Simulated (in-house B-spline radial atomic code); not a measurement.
# Te: density, ELF and screening along the radius

Aim: the shell structure of Te in the radial density, the electron localisation function and the screened nuclear charge, under several settings.

Program: in-house B-spline radial atomic code version 1. Level of theory: several methods, spin-polarised, as named in each step; spherical all-electron atom at the radial basis limit. These are calculated values, not measurements, unless marked.

## Step 1: Starting point

- element: tellurium (Z = 52)
- charge: 0
- electrons: 52
- configuration: [Kr] 4d10 5s2 5p4
- nucleus: point (non-relativistic runs) or finite (X2C runs)

The outer shells:

[Kr] 4d10 5s2 5p4
```
[Kr] core
4d [↑↓][↑↓][↑↓][↑↓][↑↓]
5s [↑↓]
5p [↑↓][↑ ][↑ ]
```

Where spins are not typed, each open shell is filled with up spins first.

## Step 2: LDA (VWN5), non-rel.

The run's settings:

```ini
Z = 52
electrons = 52.0
configuration = [Kr] 4d10 5s2 5p4
hamiltonian = nr
method = lda,vwn
spin_polarised = True
```

Run with:

```console
$ python run_scf.py task.json out
```

The settings of every run stand in task.json; they run in order.

From the run's result record (rounded, not every field):

```text
{
  "status": "converged",
  "scf [iteration, energy, orbital gradient]": [
    [1, -6604.52013034, 0.512],
    [2, -6604.94628089, 0.332],
    [3, -6608.6334327, 0.0173],
    [4, -6608.64920486, 0.00558],
    [5, -6608.65027835, 0.00227],
    [6, -6608.65046206, 0.000631],
    [7, -6608.65047503, 4.86e-05],
    [8, -6608.65047511, 3.23e-05],
    [9, -6608.65047517, 6.19e-07],
    [10, -6608.65047517, 8.4e-08]
  ],
  "energy [hartree]": {"total": -6608.65047517, "kinetic": 6605.05760665, "nuclear": -15702.2355442, "coulomb": 2654.12459174, "xc": -165.597129376},
  "orbitals [hartree, bohr; first row names the columns]": [
    ["name", "occ", "eps", "<r>", "<r^2>", "<1/r>", "r_max", "density_at_nucleus", "spin_orbit_zeta"],
    ["1s up", 1.0, -1115.8295, 0.029263, 0.0011452, 51.429, 0.019381, 43775.0, "-"],
    ["1s down", 1.0, -1115.8275, 0.029263, 0.0011452, 51.429, 0.019381, 43775.0, "-"],
    ["2s up", 1.0, -167.01902, 0.12612, 0.018674, 11.785, 0.10715, 4584.1, "-"],
    ["2s down", 1.0, -167.01797, 0.12612, 0.018674, 11.785, 0.10715, 4584.1, "-"],
    ["2p up", 3.0, -156.8061, 0.10741, 0.014023, 11.802, 0.08373, "-", 6.113],
    ["2p down", 3.0, -156.80448, 0.10741, 0.014023, 11.802, 0.08373, "-", 6.1129],
    ["3s up", 1.0, -33.135221, 0.33631, 0.12905, 4.2793, 0.30599, 893.89, "-"],
    ["3s down", 1.0, -33.133343, 0.3363, 0.12905, 4.2793, 0.30599, 893.89, "-"],
    ["3p up", 3.0, -28.858495, 0.32669, 0.12361, 4.2074, 0.29232, "-", 1.128],
    ["3p down", 3.0, -28.85646, 0.32669, 0.1236, 4.2075, 0.29232, "-", 1.128],
    ["3d up", 5.0, -20.885524, 0.2972, 0.10449, 4.0754, 0.23827, "-", 0.15543],
    ["3d down", 5.0, -20.883644, 0.29719, 0.10448, 4.0755, 0.23827, "-", 0.15544],
    ["4s up", 1.0, -5.5719315, 0.79519, 0.71489, 1.737, 0.72793, 188.46, "-"],
    ["4s down", 1.0, -5.5677356, 0.79496, 0.71436, 1.7372, 0.72798, 188.49, "-"],
    ["4p up", 3.0, -4.0994351, 0.83453, 0.79458, 1.6324, 0.74928, "-", 0.21556],
    ["4p down", 3.0, -4.0947257, 0.834, 0.79332, 1.6331, 0.74931, "-", 0.21571],
    ["4d up", 5.0, -1.6092361, 0.96696, 1.0995, 1.375, 0.80731, "-", 0.021586],
    ["4d down", 5.0, -1.6015073, 0.96375, 1.0908, 1.3784, 0.80703, "-", 0.021688],
    ["5s up", 1.0, -0.53726062, 2.1632, 5.3118, 0.59827, 1.8637, 23.159, "-"],
    ["5s down", 1.0, -0.49762062, 2.1647, 5.335, 0.5999, 1.8534, 23.453, "-"],
    ["5p up", 3.0, -0.24248964, 2.6577, 8.1586, 0.48436, 2.1804, "-", 0.018386],
    ["5p down", 1.0, -0.20412834, 2.7124, 8.5686, 0.47761, 2.181, "-", 0.01795]
  ],
  "sum_r [bohr^k]": {"-1": 301.9661, "1": 37.82254, "2": 63.00413},
  "density_at_nucleus [bohr^-3]": 98930.23,
  "spin_density_at_nucleus [bohr^-3]": -0.390057,
  "mass_velocity [hartree]": -596.2707,
  "darwin [hartree]": 430.3115,
  "radius_at_0.001 [bohr]": 4.636,
  "radius_enclosing_fraction [bohr]": {"0.5": 0.4192, "0.9": 1.754, "0.99": 3.92},
  "slater [hartree]": {
    "F0(5s up,5s up)": 0.4168,
    "F0(5s up,5s down)": 0.41673,
    "F0(5s up,5p up)": 0.37231,
    "G1(5s up,5p up)": 0.24416,
    "F0(5s up,5p down)": 0.36831,
    "F0(5s down,5s down)": 0.41666,
    "F0(5s down,5p up)": 0.37218,
    "F0(5s down,5p down)": 0.36819,
    "G1(5s down,5p down)": 0.23892,
    "F0(5p up,5p up)": 0.34033,
    "F2(5p up,5p up)": 0.17961,
    "F0(5p up,5p down)": 0.33712,
    "F2(5p up,5p down)": 0.17702,
    "F0(5p down,5p down)": 0.33397,
    "F2(5p down,5p down)": 0.17453
  }
}
```

It took 0.41 s on 1 thread, shared host.

radius_at_0.001 is where the density falls to 0.001 electrons per bohr³.

The record's radial tables, every 2nd point:

```csv
r (bohr),4πr²n (1/bohr),ELF,screened charge r·V (e),reduced gradient s,4πr²(n↑−n↓)
0.00509,18.98,0.9988,50.48,0.4319,-0.00003
0.00782,33.79,0.9974,49.71,0.4722,0.00008
0.0120,51.84,0.9915,48.58,0.5372,0.0007392
0.0185,64.45,0.9518,46.97,0.6365,0.003495
0.0285,62.18,0.6631,44.76,0.7149,0.01194
0.0438,58.01,0.3155,41.79,0.4897,0.02817
0.0673,75.68,0.6005,37.85,0.2802,0.03569
0.103,82.97,0.7139,33.00,0.4449,0.005760
0.159,62.17,0.3355,27.32,0.4016,0.01109
0.245,71.21,0.6774,21.03,0.2676,0.07446
0.376,43.49,0.5872,15.23,0.6616,-0.0006007
0.579,23.43,0.3325,10.01,0.2119,0.1575
0.890,23.10,0.7632,5.396,0.4798,0.01891
1.37,7.471,0.2948,2.617,0.8481,0.3106
2.10,3.469,0.5800,1.017,0.6298,0.9631
3.24,1.361,0.7315,0.2073,1.225,0.5246
4.98,0.1755,0.2106,0.01623,3.263,0.06982
7.66,0.005175,0.003773,0.0003160,13.54,0.001569
```

## Step 3: PBE, non-rel.

The run's settings:

```ini
Z = 52
electrons = 52.0
configuration = [Kr] 4d10 5s2 5p4
hamiltonian = nr
method = pbe,pbe
spin_polarised = True
```

Main fields:

```text
{
  "status": "converged",
  "scf [iteration, energy, orbital gradient]": [
    [1, -6609.63262727, 0.637],
    [2, -6610.22199409, 0.306],
    [3, -6613.77398979, 0.0195],
    [4, -6613.79020382, 0.0058],
    [5, -6613.79108886, 0.00213],
    [6, -6613.7912191, 0.000598],
    [7, -6613.79122957, 7.55e-05],
    [8, -6613.79122969, 4.03e-05],
    [9, -6613.79122978, 4.36e-06],
    [10, -6613.79122978, 1.59e-07]
  ],
  "energy [hartree]": {"total": -6613.79122978, "kinetic": 6611.31440729, "nuclear": -15708.7650549, "coulomb": 2654.46001902, "xc": -170.800601193},
  "orbitals [hartree, bohr; first row names the columns]": [
    ["name", "occ", "eps", "<r>"],
    ["1s up", 1.0, -1117.0353, 0.029239],
    ["1s down", 1.0, -1117.0335, 0.029239],
    ["2s up", 1.0, -167.15956, 0.12602],
    ["2s down", 1.0, -167.15881, 0.12602],
    ["2p up", 3.0, -156.85657, 0.10737],
    ["2p down", 3.0, -156.85508, 0.10737],
    ["3s up", 1.0, -33.176497, 0.33574],
    ["3s down", 1.0, -33.174926, 0.33573],
    ["3p up", 3.0, -28.8718, 0.3263],
    ["3p down", 3.0, -28.869979, 0.3263],
    ["3d up", 5.0, -20.877343, 0.297],
    ["3d down", 5.0, -20.87563, 0.29699],
    ["4s up", 1.0, -5.5878012, 0.79473],
    ["4s down", 1.0, -5.5839429, 0.79464],
    ["4p up", 3.0, -4.1065131, 0.83408],
    ["4p down", 3.0, -4.1024154, 0.83372],
    ["4d up", 5.0, -1.6059739, 0.96577],
    ["4d down", 5.0, -1.5993303, 0.96251],
    ["5s up", 1.0, -0.53152214, 2.1754],
    ["5s down", 1.0, -0.48564552, 2.1713],
    ["5p up", 3.0, -0.2398956, 2.665],
    ["5p down", 1.0, -0.19378914, 2.7228]
  ],
  "sum_r [bohr^k]": {"-1": 302.0916, "1": 37.85257, "2": 63.22322}
}
```

Run time: 0.21 s. Hardware: 1 thread, shared host.

Fields along the radius, from the same record (one point in 4):

```
r (bohr)  4πr²n (1/bohr)     ELF  screened charge r·V (e)  reduced gradient s  4πr²(n↑−n↓)
 0.00509           19.02  0.9988                    50.48              0.4319     -0.00006
  0.0120           51.92  0.9915                    48.58              0.5374    0.0006307
  0.0285           62.18  0.6625                    44.76              0.7155      0.01153
  0.0674           75.81  0.6024                    37.83              0.2799      0.03441
   0.160           61.98  0.3332                    27.23              0.3960      0.01244
   0.377           43.17  0.5832                    15.20              0.6667    -0.001154
   0.893           23.09  0.7638                    5.366              0.4836      0.01502
    2.11           3.447  0.5880                    1.011              0.6184       0.9686
    5.00          0.1716  0.2045                  0.01650               3.253      0.06705
```

## Step 4: Hartree-Fock, non-rel.

The run's settings:

```ini
Z = 52
electrons = 52.0
configuration = [Kr] 4d10 5s2 5p4
hamiltonian = nr
method = hf
spin_polarised = True
```

Main fields:

```text
{
  "status": "converged",
  "scf [iteration, energy, orbital gradient]": [
    [1, -6607.62970399, 0.69],
    [2, -6610.35959456, 0.202],
    [3, -6611.71093487, 0.0438],
    [4, -6611.77979895, 0.0119],
    [5, -6611.78433304, 0.00488],
    [6, -6611.78546998, 0.000949],
    [7, -6611.7855432, 0.000328],
    [8, -6611.78555083, 8.21e-05],
    [9, -6611.78555139, 3.36e-05],
    [10, -6611.78555145, 7.62e-06],
    [11, -6611.78555145, 4.99e-07]
  ],
  "energy [hartree]": {"total": -6611.78555145, "kinetic": 6611.78565929, "nuclear": -15708.2121638, "coulomb": 2653.32387467, "exact_exchange": -168.682921579},
  "orbitals [hartree, bohr; first row names the columns]": [
    ["name", "occ", "eps", "<r>"],
    ["1s up", 1.0, -1130.9193, 0.029236],
    ["1s down", 1.0, -1130.9154, 0.029236],
    ["2s up", 1.0, -172.75653, 0.12585],
    ["2s down", 1.0, -172.7551, 0.12585],
    ["2p up", 3.0, -161.7365, 0.10743],
    ["2p down", 3.0, -161.73306, 0.10743],
    ["3s up", 1.0, -35.757393, 0.33387],
    ["3s down", 1.0, -35.753188, 0.33387],
    ["3p up", 3.0, -31.087588, 0.32495],
    ["3p down", 3.0, -31.081308, 0.32498],
    ["3d up", 5.0, -22.513936, 0.29604],
    ["3d down", 5.0, -22.511553, 0.29602],
    ["4s up", 1.0, -6.652981, 0.79431],
    ["4s down", 1.0, -6.6417837, 0.79453],
    ["4p up", 3.0, -4.9596731, 0.83451],
    ["4p down", 3.0, -4.9461757, 0.83526],
    ["4d up", 5.0, -2.0433148, 0.96433],
    ["4d down", 5.0, -2.0339973, 0.9582],
    ["5s up", 1.0, -0.7851217, 2.2279],
    ["5s down", 1.0, -0.61661918, 2.2288],
    ["5p up", 3.0, -0.38102437, 2.6627],
    ["5p down", 1.0, -0.30110827, 2.7834]
  ],
  "sum_r [bohr^k]": {"-1": 302.081, "1": 37.97156, "2": 63.83182}
}
```

It took 0.36 s on 1 thread, shared host.

Fields along the radius, from the same record (one point in 4):

```
r (bohr)  4πr²n (1/bohr)     ELF  screened charge r·V (e)  reduced gradient s  4πr²(n↑−n↓)
 0.00512           19.19  0.9988                    50.48              0.4320     -0.00002
  0.0121           52.27  0.9913                    48.55              0.5387    0.0007789
  0.0288           61.97  0.6501                    44.70              0.7160      0.01225
  0.0682           76.47  0.6137                    37.71              0.2806      0.03490
   0.162           61.70  0.3287                    27.06              0.3845     0.008071
   0.383           41.45  0.5565                    15.01              0.6859    -0.002310
   0.908           22.65  0.7625                    5.237              0.4995     -0.01179
    2.15           3.326  0.6181                   0.9854              0.6085        1.004
    5.10          0.1561  0.1849                  0.01361               3.477      0.05008
```

## Step 5: RPBE, non-rel.

Settings: those of step 4 with these lines changed.

```diff
@@ -4,3 +4,3 @@
 hamiltonian = nr
-method = hf
+method = rpbe,pbe
 spin_polarised = True
```

Main fields:

```text
{
  "status": "converged",
  "scf [iteration, energy, orbital gradient]": [
    [1, -6609.94385415, 0.653],
    [2, -6610.56091565, 0.304],
    [3, -6614.08495569, 0.0207],
    [4, -6614.10074834, 0.00635],
    [5, -6614.1017029, 0.00209],
    [6, -6614.10181671, 0.000593],
    [7, -6614.10182729, 9.82e-05],
    [8, -6614.10182742, 4.33e-05],
    [9, -6614.10182753, 6.76e-06],
    [10, -6614.10182753, 3.04e-07]
  ],
  "energy [hartree]": {"total": -6614.10182753, "kinetic": 6611.62511335, "nuclear": -15709.0427539, "coulomb": 2654.43287079, "xc": -171.117057762},
  "orbitals [hartree, bohr; first row names the columns]": [
    ["name", "occ", "eps", "<r>"],
    ["1s up", 1.0, -1117.0923, 0.029237],
    ["1s down", 1.0, -1117.0905, 0.029237],
    ["2s up", 1.0, -167.16862, 0.12601],
    ["2s down", 1.0, -167.1679, 0.12601],
    ["2p up", 3.0, -156.84849, 0.10737],
    ["2p down", 3.0, -156.84698, 0.10737],
    ["3s up", 1.0, -33.179816, 0.33566],
    ["3s down", 1.0, -33.178296, 0.33566],
    ["3p up", 3.0, -28.870812, 0.32625],
    ["3p down", 3.0, -28.869022, 0.32625],
    ["3d up", 5.0, -20.875903, 0.29696],
    ["3d down", 5.0, -20.874212, 0.29696],
    ["4s up", 1.0, -5.5900488, 0.7947],
    ["4s down", 1.0, -5.5865825, 0.79466],
    ["4p up", 3.0, -4.107447, 0.83401],
    ["4p down", 3.0, -4.1038363, 0.83369],
    ["4d up", 5.0, -1.6054989, 0.96541],
    ["4d down", 5.0, -1.5993596, 0.96197],
    ["5s up", 1.0, -0.53051267, 2.178],
    ["5s down", 1.0, -0.48150698, 2.1745],
    ["5p up", 3.0, -0.23958385, 2.6647],
    ["5p down", 1.0, -0.19070203, 2.7375]
  ],
  "sum_r [bohr^k]": {"-1": 302.097, "1": 37.86654, "2": 63.34905}
}
```

Run time: 0.21 s. Hardware: 1 thread, shared host.

The record's radial tables, every 4th point:

```csv
r (bohr),4πr²n (1/bohr),ELF,screened charge r·V (e),reduced gradient s,4πr²(n↑−n↓)
0.00510,19.08,0.9988,50.48,0.4321,-0.00007
0.0121,52.26,0.9913,48.55,0.5390,0.0006475
0.0286,62.11,0.6583,44.74,0.7156,0.01162
0.0676,75.97,0.6051,37.80,0.2801,0.03433
0.160,61.98,0.3331,27.23,0.3961,0.01243
0.379,42.60,0.5740,15.13,0.6720,-0.001353
0.896,23.00,0.7630,5.337,0.4870,0.01177
2.12,3.430,0.5964,0.9999,0.6155,0.9776
5.02,0.1682,0.1964,0.01684,3.211,0.06242
```

## Step 6: LDA (VWN5), X2C

The run's settings:

```ini
Z = 52
electrons = 52.0
configuration = [Kr] 4d10 5s2 5p4
hamiltonian = x2c
method = lda,vwn
spin_polarised = True
nucleus = fermi
rms_radius = 4.7423
mass_number = 130
atomic_mass = 129.906222745
speed_of_light = 137.035999084
```

Main fields:

```text
{
  "status": "converged",
  "scf [iteration, energy, orbital gradient]": [
    [1, -6784.90705693, 0.331],
    [2, -6784.95782677, 0.269],
    [3, -6787.46365286, 0.0138],
    [4, -6787.47217595, 0.00347],
    [5, -6787.47287297, 0.00162],
    [6, -6787.47302419, 0.000252],
    [7, -6787.47302464, 1.76e-05],
    [8, -6787.47302465, 7.46e-06],
    [9, -6787.47302465, 2.26e-06],
    [10, -6787.47302465, 1.02e-07]
  ],
  "energy [hartree]": {"total": -6787.47302465, "kinetic": 7176.71159989, "nuclear": -16497.1087525, "coulomb": 2704.15441209, "xc": -171.230284078},
  "orbitals [hartree, bohr; first row names the columns]": [
    ["name", "occ", "eps", "<r>"],
    ["1s up", 1.0, -1158.6379, 0.027239],
    ["1s down", 1.0, -1158.6358, 0.027239],
    ["2s up", 1.0, -177.72603, 0.11944],
    ["2s down", 1.0, -177.72496, 0.11944],
    ["2p up", 3.0, -159.7725, 0.1045],
    ["2p down", 3.0, -159.77084, 0.1045],
    ["3s up", 1.0, -35.355773, 0.32244],
    ["3s down", 1.0, -35.353913, 0.32244],
    ["3p up", 3.0, -29.502375, 0.32034],
    ["3p down", 3.0, -29.500344, 0.32034],
    ["3d up", 5.0, -20.561438, 0.29704],
    ["3d down", 5.0, -20.559548, 0.29703],
    ["4s up", 1.0, -6.0160731, 0.76503],
    ["4s down", 1.0, -6.012003, 0.76488],
    ["4p up", 3.0, -4.1950272, 0.82149],
    ["4p down", 3.0, -4.1904339, 0.821],
    ["4d up", 5.0, -1.5325551, 0.97519],
    ["4d down", 5.0, -1.5245126, 0.97166],
    ["5s up", 1.0, -0.57944437, 2.0789],
    ["5s down", 1.0, -0.5403276, 2.0767],
    ["5p up", 3.0, -0.24063286, 2.6412],
    ["5p down", 1.0, -0.20199301, 2.6956]
  ],
  "sum_r [bohr^k]": {"-1": 323.2763, "1": 37.4242, "2": 61.72591}
}
```

Wall time 0.3 s (1 thread, shared host).

The record's radial tables, every 4th point:

```csv
r (bohr),4πr²n (1/bohr),ELF,screened charge r·V (e),reduced gradient s,4πr²(n↑−n↓)
0.00508,27.52,0.9988,50.40,0.5824,-0.00006
0.0120,60.23,0.9890,48.43,0.6115,0.001078
0.0284,61.98,0.5769,44.60,0.7308,0.01417
0.0671,79.58,0.6486,37.65,0.2918,0.03529
0.159,61.04,0.3182,27.14,0.3778,0.01463
0.375,42.66,0.5615,15.15,0.6717,-0.0005979
0.886,22.82,0.7486,5.377,0.4848,0.01014
2.09,3.508,0.5776,0.9901,0.6613,0.9663
4.95,0.1748,0.2028,0.01652,3.233,0.07148
```

## Step 7: Results

| run | total energy (hartree) | highest level (eV) | radius holding 50 / 90 / 99 % (bohr) | radius at n = 0.001 (bohr) | ELF minima on the full grid (bohr) |
| --- | --- | --- | --- | --- | --- |
| LDA (VWN5), non-rel. | -6608.6505 | -5.555 | 0.419 / 1.75 / 3.92 | 4.64 | 0.044, 0.16, 0.47, 1.7 |
| PBE, non-rel. | -6613.7912 | -5.273 | 0.419 / 1.76 / 3.92 | 4.63 | 0.044, 0.16, 0.47, 1.7 |
| Hartree-Fock, non-rel. | -6611.7856 | -8.194 | 0.418 / 1.77 / 3.95 | 4.66 | 0.044, 0.16, 0.47, 1.4 |
| RPBE, non-rel. | -6614.1018 | -5.189 | 0.419 / 1.76 / 3.93 | 4.63 | 0.044, 0.16, 0.47, 1.7 |
| LDA (VWN5), X2C | -6787.4730 | -5.497 | 0.414 / 1.73 / 3.88 | 4.61 | 0.044, 0.16, 0.47, 1.7 |

What this shows: In the first run ELF has 4 minima on the grid, which mark the borders between shells. On the record's full grid the screened charge (r times the electrostatic potential) falls from 51.9 near the nucleus to 0.00 at 9.5 bohr; far out it tends to the net charge, 0. The grid is coarse (about 24 % a step), so the places of minima are rough. For X2C runs ELF uses the non-relativistic kinetic energy density, and the fields carry no picture-change correction.

Members of this set that are not shown: 3 used exact exchange with fractional occupations of an open shell, which is unsound here.
